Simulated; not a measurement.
A first try at a geometry optimisation of CH7BOSi, SMILES B[SiH2]OC, using the DFT code, driven from Python.

The script, `ch7bosi.py`:
```python
import itertools
import warnings

import dft
from ase.data import atomic_numbers, covalent_radii
import numpy as np

warnings.simplefilter("ignore", dft.DeckWarning)

molecule = (
    dft.Crystal.molecule()
    .atom("B", [-1.6606, 1.3833, -0.7427])
    .atom("Si", [-0.6414, 0.1567, 0.2457])
    .atom("O", [0.8362, -0.0818, -0.5835])
    .atom("C", [1.7059, -0.9949, 0.1637])
    .atom("H", [-2.0164, 1.1818, -1.8865])
    .atom("H", [-2.05, 2.4561, -0.2514])
    .atom("H", [-0.3693, 0.6961, 1.5997])
    .atom("H", [-1.3283, -1.0975, 0.3351])
    .atom("H", [1.8724, -0.6018, 1.2266])
    .atom("H", [1.1299, -1.9955, 0.2501])
    .atom("H", [2.5869, -1.1595, -0.3362])
)

calculation = (
    molecule.calculation()
    .basis(gaussian="def2-SVP")
    .functional("pbe0", dispersion="d4")
    .spin("collinear", total=3)
)
symbols = [site.symbol for site in molecule.cartesian_sites]
start = np.array([site.position_ang for site in molecule.cartesian_sites], dtype=float)
def progress(event):
    if event["event"] == "relax_step":
        row = event["data"]
        print(f"step {row['step']:3d}  E = {row['lagrangian_ev']:.6f} eV  largest force component {row['allowed_force_max_ev_ang']:.4f} eV/A")


report = calculation.relax(force_tolerance=0.005, max_steps=30).session().plan().execute(on_event=progress).report
end = np.array(report["positions_ang"])

for key in ("converged", "free_energy_ev", "reference_energy_ev", "n_frozen", "n_occupied", "n_virtual"):
    print(f"{key:22s} {report[key]}")

radius = [covalent_radii[atomic_numbers[s]] for s in symbols]
span = lambda where, i, j: np.linalg.norm(where[i] - where[j])
bonded = [(i, j) for i, j in itertools.combinations(range(len(symbols)), 2) if min(span(start, i, j), span(end, i, j)) < 1.2 * (radius[i] + radius[j])]
print("pair        before    after (A)")
for i, j in bonded:
    print(f"{symbols[i]}{i}-{symbols[j]}{j}".ljust(10), f"{span(start, i, j):8.4f} {span(end, i, j):8.4f}")
with open("ch7bosi_opt.xyz", "w") as handle:
    handle.write(f"{len(symbols)}\nrelaxed CH7BOSi\n")
    handle.writelines(f"{s:2s} {x:11.6f} {y:11.6f} {z:11.6f}\n" for s, (x, y, z) in zip(symbols, end))
```

```console
$ python ch7bosi.py
Traceback (most recent call last):
  File "ch7bosi.py", line 39, in <module>
    report = calculation.relax(force_tolerance=0.005, max_steps=30).session().plan().execute(on_event=progress).report
             ~~~~~~~~~~~~~~~~~~~~~~~~~~~~~~~~~~~~~~~~~~~~~~~~~~~~~~~~~~~~~~^^
  ...
dft.GaussianBasisError: a molecule whose nuclei and cores have a total charge of 40 cannot have a net charge of 0 together with 3 unpaired electrons
$ echo $?
1
```
(Library frames cut from the traceback.)

Why does it end like this?

The fault: the count of unpaired electrons doesn't fit the count of electrons. The cap on steps that the faulty run carried goes too. The correction:

`ch7bosi.py`:
```python
import itertools
import warnings

import dft
from ase.data import atomic_numbers, covalent_radii
import numpy as np

warnings.simplefilter("ignore", dft.DeckWarning)

molecule = (
    dft.Crystal.molecule()
    .atom("B", [-1.6606, 1.3833, -0.7427])
    .atom("Si", [-0.6414, 0.1567, 0.2457])
    .atom("O", [0.8362, -0.0818, -0.5835])
    .atom("C", [1.7059, -0.9949, 0.1637])
    .atom("H", [-2.0164, 1.1818, -1.8865])
    .atom("H", [-2.05, 2.4561, -0.2514])
    .atom("H", [-0.3693, 0.6961, 1.5997])
    .atom("H", [-1.3283, -1.0975, 0.3351])
    .atom("H", [1.8724, -0.6018, 1.2266])
    .atom("H", [1.1299, -1.9955, 0.2501])
    .atom("H", [2.5869, -1.1595, -0.3362])
)

calculation = (
    molecule.calculation()
    .basis(gaussian="def2-SVP")
    .functional("pbe0", dispersion="d4")
)
symbols = [site.symbol for site in molecule.cartesian_sites]
start = np.array([site.position_ang for site in molecule.cartesian_sites], dtype=float)
def progress(event):
    if event["event"] == "relax_step":
        row = event["data"]
        print(f"step {row['step']:3d}  E = {row['lagrangian_ev']:.6f} eV  largest force component {row['allowed_force_max_ev_ang']:.4f} eV/A")


report = calculation.relax(force_tolerance=0.005).session().plan().execute(on_event=progress).report
end = np.array(report["positions_ang"])

for key in ("converged", "free_energy_ev", "reference_energy_ev", "n_frozen", "n_occupied", "n_virtual"):
    print(f"{key:22s} {report[key]}")

radius = [covalent_radii[atomic_numbers[s]] for s in symbols]
span = lambda where, i, j: np.linalg.norm(where[i] - where[j])
bonded = [(i, j) for i, j in itertools.combinations(range(len(symbols)), 2) if min(span(start, i, j), span(end, i, j)) < 1.2 * (radius[i] + radius[j])]
print("pair        before    after (A)")
for i, j in bonded:
    print(f"{symbols[i]}{i}-{symbols[j]}{j}".ljust(10), f"{span(start, i, j):8.4f} {span(end, i, j):8.4f}")
with open("ch7bosi_opt.xyz", "w") as handle:
    handle.write(f"{len(symbols)}\nrelaxed CH7BOSi\n")
    handle.writelines(f"{s:2s} {x:11.6f} {y:11.6f} {z:11.6f}\n" for s, (x, y, z) in zip(symbols, end))
```

The mended script runs so:

```console
$ python ch7bosi.py
step   1  E = -11737.467572 eV  largest force component 4.6531 eV/A
step   2  E = -11737.957498 eV  largest force component 1.2645 eV/A
step   3  E = -11738.060891 eV  largest force component 0.3857 eV/A
step   4  E = -11738.086551 eV  largest force component 0.5168 eV/A
step   5  E = -11738.061286 eV  largest force component 0.9243 eV/A
step   6  E = -11738.111175 eV  largest force component 0.1310 eV/A
step   7  E = -11738.120240 eV  largest force component 0.0580 eV/A
step   8  E = -11738.127358 eV  largest force component 0.0209 eV/A
step   9  E = -11738.052185 eV  largest force component 1.4248 eV/A
step  10  E = -11738.129680 eV  largest force component 0.0100 eV/A
step  11  E = -11738.130016 eV  largest force component 0.1263 eV/A
step  12  E = -11738.128837 eV  largest force component 0.1251 eV/A
step  13  E = -11738.131143 eV  largest force component 0.0209 eV/A
step  14  E = -11738.131290 eV  largest force component 0.0119 eV/A
step  15  E = -11738.131373 eV  largest force component 0.0102 eV/A
step  16  E = -11738.131391 eV  largest force component 0.0079 eV/A
step  17  E = -11738.131395 eV  largest force component 0.0052 eV/A
step  18  E = -11738.131397 eV  largest force component 0.0024 eV/A
converged              True
free_energy_ev         -11738.131425965366
reference_energy_ev    -11737.978723669563
n_frozen               0
n_occupied             [20, 20]
n_virtual              [75, 75]
pair        before    after (A)
B0-Si1       1.8762   2.0021
B0-H4        1.2147   1.2073
B0-H5        1.2425   1.2098
Si1-O2       1.7111   1.6704
Si1-H6       1.4827   1.5057
Si1-H7       1.4328   1.5057
O2-C3        1.4658   1.3984
C3-H8        1.1454   1.1067
C3-H9        1.1578   1.1067
C3-H10       1.0262   1.1010
```

File `ch7bosi_opt.xyz` afterwards:
```text
11
relaxed CH7BOSi
B    -1.713786    1.470397   -0.831445
Si   -0.649197    0.232642    0.327491
O     0.757289   -0.242027   -0.438429
C     1.693764   -1.107647    0.135446
H    -1.362225    1.813280   -1.934390
H    -2.764354    1.900934   -0.413557
H    -0.321318    0.908774    1.632283
H    -1.475761   -0.975642    0.679752
H     2.117500   -0.701444    1.073660
H     1.260022   -2.100097    0.362855
H     2.523366   -1.256170   -0.573067
```

Caveats:
- Total energies depend on the basis set; only differences at equal settings carry meaning.
- The end point is the stationary point reached from this start; no frequency run checks that it is a minimum, and the basis set is modest.
- Total less reference energy is the dispersion correction.
- Wall time of the script: 78 s on 1 thread of Arm Neoverse V1, on a shared host, peak memory 0.26 GiB.
